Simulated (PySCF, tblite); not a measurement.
# C₇H₁₁BBrF: geometry, infrared bands and NMR shifts

Aim: predict the infrared bands and NMR shifts of C₇H₁₁BBrF (`CC(C)(C)[C@@H](Br)C#CBF`).

Programs: tblite 0.8.0 and PySCF 2.14.0, with density-fitted response routines of our own. Each step states its level of theory. These are calculated values for one molecule in the gas phase, unless marked as measured. Atoms are numbered from 0 throughout.

## Step 1: Starting geometry

21 atoms, charge 0, multiplicity 1; geometry from: force field or distance geometry start.

Bonds of the start (Å): C0–C1 1.50, C1–C2 1.49, C1–C3 1.53, C1–C4 1.50, C4–Br5 1.94, C4–C6 1.47, C6–C7 1.21, C7–B8 1.55, B8–F9 1.46, C0–H10 1.13, C0–H11 1.13, C0–H12 1.10, C2–H13 1.11, C2–H14 1.10, C2–H15 1.11, C3–H16 1.12, C3–H17 1.10, C3–H18 1.11, C4–H19 1.11, B8–H20 1.19.

## Step 2: Geometry optimisation with GFN2-xTB

The job: settings as JSON, then the geometry in Å.

```
{"job": {"kind": "relax", "xc": "GFN2-xTB", "basis": "xTB"}, "charge": 0, "multiplicity": 1}
C     -2.306600    -0.639700    -0.307000
C     -0.927500    -0.091700    -0.114100
C     -0.859200     1.303200    -0.620500
C     -0.539300    -0.065100     1.362400
C      0.037500    -1.048500    -0.760600
Br    -0.287600    -1.239500    -2.667400
C      1.421200    -0.573000    -0.602500
C      2.560600    -0.174100    -0.473400
B      4.019300     0.337900    -0.346400
F      4.157500     1.707000     0.136300
H     -2.474600    -0.690400    -1.419400
H     -3.115900     0.069100     0.053900
H     -2.452300    -1.658800     0.080600
H     -1.441500     1.933700     0.086600
H      0.151600     1.736000    -0.649500
H     -1.359500     1.353900    -1.611400
H     -0.590100    -1.095700     1.802000
H      0.508800     0.278600     1.424800
H     -1.218800     0.632200     1.904500
H     -0.118400    -2.045100    -0.308100
H      4.825800    -0.013100    -1.148100
```

Started as:

```
> OMP_NUM_THREADS=1 python probes_run.py task.json out
```

This one command runs all jobs of the session in turn.

Log:

```text
step      E/eV     max force
  0    -833.16385    3.292
  1    -833.61391    2.081
  2    -833.66112    4.928
  3    -833.84972    1.950
  4    -833.90089    0.838
  5    -833.94339    0.460
  6    -833.97165    0.226
  7    -833.97959    0.219
  8    -833.99249    0.269
  9    -834.00093    0.264
 10    -834.00991    0.247
 11    -834.01727    0.215
 12    -834.02362    0.156
 13    -834.02771    0.159
 14    -834.03163    0.163
 15    -834.03736    0.230
 16    -834.04411    0.210
 17    -834.04870    0.108
 18    -834.05068    0.107
 19    -834.05165    0.100
 20    -834.05258    0.084
 21    -834.05372    0.075
 22    -834.05469    0.059
 23    -834.05541    0.054
 24    -834.05598    0.061
 25    -834.05650    0.047
 26    -834.05690    0.046
 27    -834.05719    0.035
 28    -834.05745    0.036
 29    -834.05772    0.038
 30    -834.05796    0.035
 31    -834.05818    0.034
 32    -834.05844    0.040
 33    -834.05878    0.042
 34    -834.05915    0.040
 35    -834.05948    0.039
 36    -834.05980    0.041
 37    -834.06021    0.060
 38    -834.06076    0.063
 39    -834.06133    0.052
 40    -834.06182    0.048
 41    -834.06223    0.043
 42    -834.06261    0.046
 43    -834.06297    0.039
 44    -834.06321    0.029
 45    -834.06337    0.028
 46    -834.06351    0.031
 47    -834.06363    0.027
 48    -834.06371    0.018
 49    -834.06377    0.016
 50    -834.06382    0.017
 51    -834.06388    0.016
 52    -834.06395    0.016
 53    -834.06402    0.015
 54    -834.06409    0.017
 55    -834.06415    0.020
 56    -834.06420    0.016
 57    -834.06424    0.012
 58    -834.06427    0.013
 59    -834.06431    0.014
 60    -834.06436    0.016
 61    -834.06442    0.016
 62    -834.06448    0.017
 63    -834.06454    0.022
 64    -834.06460    0.025
 65    -834.06468    0.023
 66    -834.06477    0.022
 67    -834.06487    0.023
 68    -834.06495    0.019
 69    -834.06500    0.017
 70    -834.06504    0.013
 71    -834.06509    0.015
 72    -834.06516    0.016
 73    -834.06523    0.018
 74    -834.06529    0.020
 75    -834.06535    0.018
 76    -834.06543    0.024
 77    -834.06553    0.026
 78    -834.06566    0.022
 79    -834.06576    0.020
 80    -834.06582    0.015
 81    -834.06587    0.018
 82    -834.06591    0.015
 83    -834.06594    0.012
 84    -834.06596    0.013
 85    -834.06599    0.010
 86    -834.06602    0.013
 87    -834.06606    0.014
 88    -834.06609    0.014
 89    -834.06613    0.015
 90    -834.06618    0.018
 91    -834.06624    0.020
 92    -834.06632    0.025
 93    -834.06641    0.022
 94    -834.06650    0.033
 95    -834.06661    0.023
 96    -834.06674    0.033
 97    -834.06692    0.033
 98    -834.06705    0.025
 99    -834.06714    0.029
100    -834.06720    0.022
101    -834.06724    0.053
102    -834.06734    0.029
103    -834.06747    0.020
104    -834.06762    0.026
105    -834.06771    0.026
106    -834.06792    0.060
107    -834.06786    0.154
108    -834.06769    0.281
109    -834.06809    0.228
110    -834.06845    0.024
111    -834.06855    0.038
112    -834.06867    0.028
113    -834.06871    0.018
114    -834.06874    0.021
115    -834.06881    0.025
116    -834.06891    0.036
117    -834.06903    0.034
118    -834.06914    0.025
119    -834.06925    0.019
120    -834.06932    0.021
121    -834.06937    0.021
122    -834.06941    0.020
123    -834.06943    0.010
```

The steps of the relaxation: (not every step is listed)

```csv
step,energy from step 0 (eV),largest force (eV/Å)
0,0.0000,3.2924
1,-0.4501,2.0806
2,-0.4973,4.9276
3,-0.6859,1.9499
4,-0.7370,0.8382
5,-0.7795,0.4598
6,-0.8078,0.2262
7,-0.8157,0.2191
8,-0.8286,0.2690
19,-0.8878,0.0996
30,-0.8941,0.0345
41,-0.8984,0.0432
52,-0.9001,0.0157
63,-0.9007,0.0220
74,-0.9014,0.0197
85,-0.9021,0.0104
96,-0.9029,0.0332
107,-0.9040,0.1537
118,-0.9053,0.0245
119,-0.9054,0.0193
120,-0.9055,0.0213
121,-0.9055,0.0212
122,-0.9056,0.0197
123,-0.9056,0.0098
```

Distances of close pairs at the start and the end, largest changes first:

```csv
bond,before (Å),after (Å),change (Å)
B8–F9,1.458,1.317,-0.141
C4–Br5,1.944,1.997,+0.053
C0–H11,1.135,1.087,-0.047
C1–C2,1.486,1.528,+0.043
C7–B8,1.551,1.509,-0.043
C0–H10,1.126,1.088,-0.039
C4–C6,1.472,1.435,-0.036
C1–C4,1.505,1.541,+0.036
```

The end geometry stands in the next job.

## Step 3: Harmonic vibrations with GFN2-xTB

The job: settings as JSON, then the geometry in Å.

```
{"job": {"kind": "ir", "xc": "GFN2-xTB", "basis": "xTB"}, "charge": 0, "multiplicity": 1}
C     -2.343683    -0.678633    -0.264298
C     -0.948520    -0.076711    -0.097313
C     -0.901915     1.326205    -0.701679
C     -0.596924    -0.009708     1.394242
C      0.099702    -0.985922    -0.767001
Br    -0.259000    -1.232657    -2.716160
C      1.445722    -0.504762    -0.635542
C      2.584006    -0.099766    -0.586842
B      4.003830     0.402466    -0.500605
F      4.409020     1.003165     0.599415
H     -2.622569    -0.733671    -1.314079
H     -3.076884    -0.060111     0.247836
H     -2.387723    -1.681653     0.157212
H     -1.607886     1.976373    -0.190220
H      0.095077     1.752153    -0.603039
H     -1.164369     1.302459    -1.757325
H     -0.605521    -1.002033     1.841618
H      0.388196     0.427695     1.541550
H     -1.327324     0.604141     1.915657
H      0.032654    -2.000759    -0.363073
H      4.775189     0.288674    -1.377699
```

Log:

```text
mode    cm-1     km/mol
  1      18.9      1.99
  2      49.5      1.04
  3      55.7      0.27
  4     104.8      0.28
  5     137.3      0.28
  6     163.6      0.83
  7     190.2      0.60
  8     213.0      0.95
  9     232.2      0.40
 10     241.0      0.57
 11     269.1      1.84
 12     306.3      0.13
 13     349.8      0.24
 14     386.0      6.29
 15     394.3      0.42
 16     422.2      0.55
 17     474.7     12.40
 18     534.6      5.48
 19     654.8      3.44
 20     713.4    106.55
 21     778.3     14.97
 22     811.0      9.46
 23     932.7      9.63
 24     965.2      1.11
 25     968.8      0.81
 26     973.2      0.03
 27    1025.1     31.37
 28    1038.3      3.20
 29    1040.2      1.48
 30    1123.2     19.32
 31    1142.9     49.91
 32    1190.6     10.22
 33    1233.2     22.11
 34    1253.0     57.03
 35    1281.6    108.04
 36    1304.8    344.57
 37    1410.4      8.68
 38    1413.4     12.69
 39    1435.1     12.97
 40    1487.0      0.08
 41    1488.5      1.89
 42    1489.8      0.49
 43    1503.4      4.50
 44    1504.9      5.36
 45    1508.5     11.15
 46    2293.6    153.70
 47    2619.4    119.46
 48    2921.8      7.25
 49    3021.2      3.25
 50    3026.2     49.07
 51    3029.3     11.59
 52    3034.3     15.01
 53    3035.6     16.12
 54    3039.3     37.89
 55    3041.6     13.64
 56    3045.0     46.77
 57    3047.2     37.19
```

Which atoms move in the most intense modes:

```csv
cm⁻¹,km/mol,atoms
713,106.5,"H20 51 %, B8 38 %"
1143,49.9,H19 79 %
1253,57.0,C1 51 %
1282,108.0,"C1 42 %, H19 18 %"
1305,344.6,"B8 48 %, C4 13 %, F9 10 %"
2294,153.7,"C6 51 %, C7 48 %"
2619,119.5,H20 92 %
3026,49.1,"H16 57 %, H12 27 %"
```

## Step 4: Nuclear shieldings: PBE0/pcSseg-1

Same as in step 3 but for these lines:

```diff
@@ -1,2 +1,2 @@
-{"job": {"kind": "ir", "xc": "GFN2-xTB", "basis": "xTB"}, "charge": 0, "multiplicity": 1}
+{"job": {"kind": "nmr", "xc": "PBE0", "basis": "pcSseg-1"}, "charge": 0, "multiplicity": 1}
 C     -2.343683    -0.678633    -0.264298
```

Method: GIAO PBE0/pcSseg-1 NMR shielding, non-relativistic, gas phase.

Log:

```text
coarse grid: 81264 points
cycle   1  E = -2971.0447589233  dE = -1.124e-01  |g| = 9.183e-01  |ddm| = 4.666e+00
cycle   2  E = -2970.9786028720  dE =  6.616e-02  |g| = 9.416e-01  |ddm| = 1.310e+00
cycle   3  E = -2971.1150192180  dE = -1.364e-01  |g| = 3.280e-01  |ddm| = 9.056e-01
cycle   4  E = -2971.1334717241  dE = -1.845e-02  |g| = 1.496e-01  |ddm| = 3.621e-01
cycle   5  E = -2971.1387957927  dE = -5.324e-03  |g| = 3.360e-02  |ddm| = 1.358e-01
cycle   6  E = -2971.1389893944  dE = -1.936e-04  |g| = 7.027e-03  |ddm| = 2.721e-02
cycle   7  E = -2971.1390003803  dE = -1.099e-05  |g| = 1.251e-03  |ddm| = 8.901e-03
cycle   8  E = -2971.1390007503  dE = -3.700e-07  |g| = 5.065e-04  |ddm| = 2.460e-03
final grid: 173440 points
cycle   9  E = -2971.1390689102  dE = -7.105e-08  |g| = 6.802e-04  |ddm| = 4.746e-03
cycle  10  E = -2971.1390687797  dE =  1.305e-07  |g| = 1.001e-03  |ddm| = 1.559e-03
cycle  11  E = -2971.1390690080  dE = -2.283e-07  |g| = 2.257e-04  |ddm| = 9.080e-04
cycle  12  E = -2971.1390690204  dE = -1.239e-08  |g| = 2.428e-05  |ddm| = 1.973e-04
cycle  13  E = -2971.1390690205  dE = -1.369e-10  |g| = 8.221e-06  |ddm| = 4.090e-05
converged SCF energy = -2971.1390690205

GIAO shielding tensors (ppm)
atom      isotropic    diamagn.    paramagn.     s11        s22        s33       span
  0 C      156.360     245.084     -88.724    140.619    143.083    185.377     44.758
  1 C      146.858     244.696     -97.839    138.171    142.216    160.187     22.017
  2 C      161.358     247.068     -85.710    148.634    149.531    185.910     37.276
  3 C      156.580     248.510     -91.930    140.968    142.877    185.894     44.927
  4 C      121.850     242.354    -120.504     80.968    134.606    149.976     69.009
  5 Br    2013.692    3123.559   -1109.867   1328.111   1732.117   2980.848   1652.737
  6 C       67.320     264.103    -196.783    -22.098    -14.825    238.883    260.982
  7 C       83.201     260.104    -176.903      5.105     12.781    231.716    226.610
  8 B       61.291     194.488    -133.197     20.673     67.288     95.911     75.238
  9 F      183.175     470.198    -287.023    -34.590     85.499    498.616    533.205
 10 H       29.815      29.785       0.029     23.977     31.377     34.090     10.113
 11 H       30.779      29.666       1.112     26.578     28.095     37.664     11.086
 12 H       30.940      29.597       1.342     27.325     27.742     37.752     10.427
 13 H       30.998      31.128      -0.130     26.947     28.308     37.738     10.791
 14 H       30.287      30.944      -0.657     25.824     29.164     35.872     10.049
 15 H       29.943      30.714      -0.771     24.505     30.913     34.410      9.905
 16 H       30.893      31.540      -0.647     27.248     27.924     37.507     10.259
 17 H       29.973      31.724      -1.751     24.834     29.451     35.634     10.801
 18 H       30.589      31.606      -1.017     26.481     27.840     37.446     10.966
 19 H       27.126      29.111      -1.985     22.913     26.492     31.972      9.059
 20 H       26.736      28.211      -1.475     24.416     25.659     30.133      5.717
```

Run time: 89 s. Hardware: 1 thread of Intel Xeon Platinum 8259CL at 2.50GHz, shared host; peak memory 1.2 GiB.

The references, computed at this level on geometries of the same kind, shield at (ppm): 1H TMS 31.72, 13C TMS 186.9, 19F CFCl3 170.9, 11B BF3·OEt2 100.1, 79Br HBr 2622. Their shielding less the atom's gives the shift. The references are single molecules in the gas phase, so shifts against H2O, NH3, PH3, H3PO4 or CFCl3 are not on the usual liquid scales and can be off by tens of ppm. Atoms listed in one row are averaged.

```csv
atoms,environment,σ (ppm),δ (ppm),δ scaled to CDCl3
C6,alkyne carbon,67.3,119.6,114.8
C7,alkyne carbon,83.2,103.7,99.3
C4,propargylic sp3 CH bonded to Br,121.8,65.1,46.7
C1,quaternary sp3 carbon,146.9,40.1,37.2
"C0, C2, C3",methyl carbon,158.1,28.8,26.2
H20,"hydrogen on a boron bonded to C, F",26.74,4.98,–
H19,hydrogen on a propargylic sp3 CH bonded to Br,27.13,4.59,4.43
"H10, H11, H12, H13, H14 and 4 more",hydrogen on a methyl carbon,30.47,1.25,1.28
Br5,bromine bonded to C,2014,608,–
B8,"boron bonded to C, F, H",61.3,38.8,–
F9,fluorine bonded to B,183.2,-12.2,–
```

The scaled column applies a straight-line fit of computed shieldings to shifts measured in CDCl3, with any fitted terms for Cl, Br or S neighbours, and one for carbons that bear F (root-mean-square error 0.16 ppm for H, 1.9 ppm for C).

The run also stored atomic charges by several schemes (e):

```csv
atoms,Mulliken,IAO,Hirshfeld,ESP fit
"C0, C2, C3",-0.13,-0.42,-0.12,-0.56
C1,-0.62,0.06,0.03,0.80
C4,-0.25,-0.14,0.02,-1.08
Br5,-0.10,-0.07,-0.01,0.02
C6,0.31,0.02,0.00,0.49
C7,-0.33,-0.19,-0.12,-0.53
B8,0.45,0.39,0.24,0.70
F9,-0.28,-0.29,-0.12,-0.29
```

Mayer bond orders: C0–C1 1.03, C1–C2 1.00, C1–C3 1.00, C1–C4 0.94, C4–Br5 1.07, C4–C6 0.93, C6–C7 2.43, C7–B8 1.11, B8–F9 1.16.

## Step 5: Outcome

```
                                                               quantity                               value
                              strongest single infrared mode (GFN2-xTB)               1305 cm⁻¹, 345 km/mol
                                           zero-point energy (GFN2-xTB)                      102.0 kcal/mol
13C shifts against TMS (PBE0/pcSseg-1, means over atoms taken as alike)  119.6, 103.7, 65.1, 40.1, 28.8 ppm
 1H shifts against TMS (PBE0/pcSseg-1, means over atoms taken as alike)                4.98, 4.59, 1.25 ppm
                                79Br shifts against HBr (PBE0/pcSseg-1)                             608 ppm
                            11B shifts against BF3·OEt2 (PBE0/pcSseg-1)                            38.8 ppm
                               19F shifts against CFCl3 (PBE0/pcSseg-1)                           -12.2 ppm
```

**Reading.** Relaxing lowered the energy by 0.906 eV in 123 steps; the close pair that moved most is B8–F9, from 1.458 to 1.317 Å. No mode is imaginary among the 57: a minimum at this level. The strongest single mode, at 1305 cm⁻¹, has its largest shares on B8, C4 and F9 (the list is cut at 3 atoms). GFN2-xTB is a fitted tight-binding method: band positions and strengths are rough. Its intensities can rank the bands wrongly. C4 stands next to heavy halogen, whose spin-orbit shielding this run leaves out, so the computed shift lies too far downfield, most of all for carbon beside Br or I. At PBE0/pcSseg-1: The widest tensor belongs to Br5: span 1653 ppm, with a paramagnetic part of -1110 ppm. Spin-orbit coupling is left out, which matters for shieldings and couplings at and beside the heavy atoms.
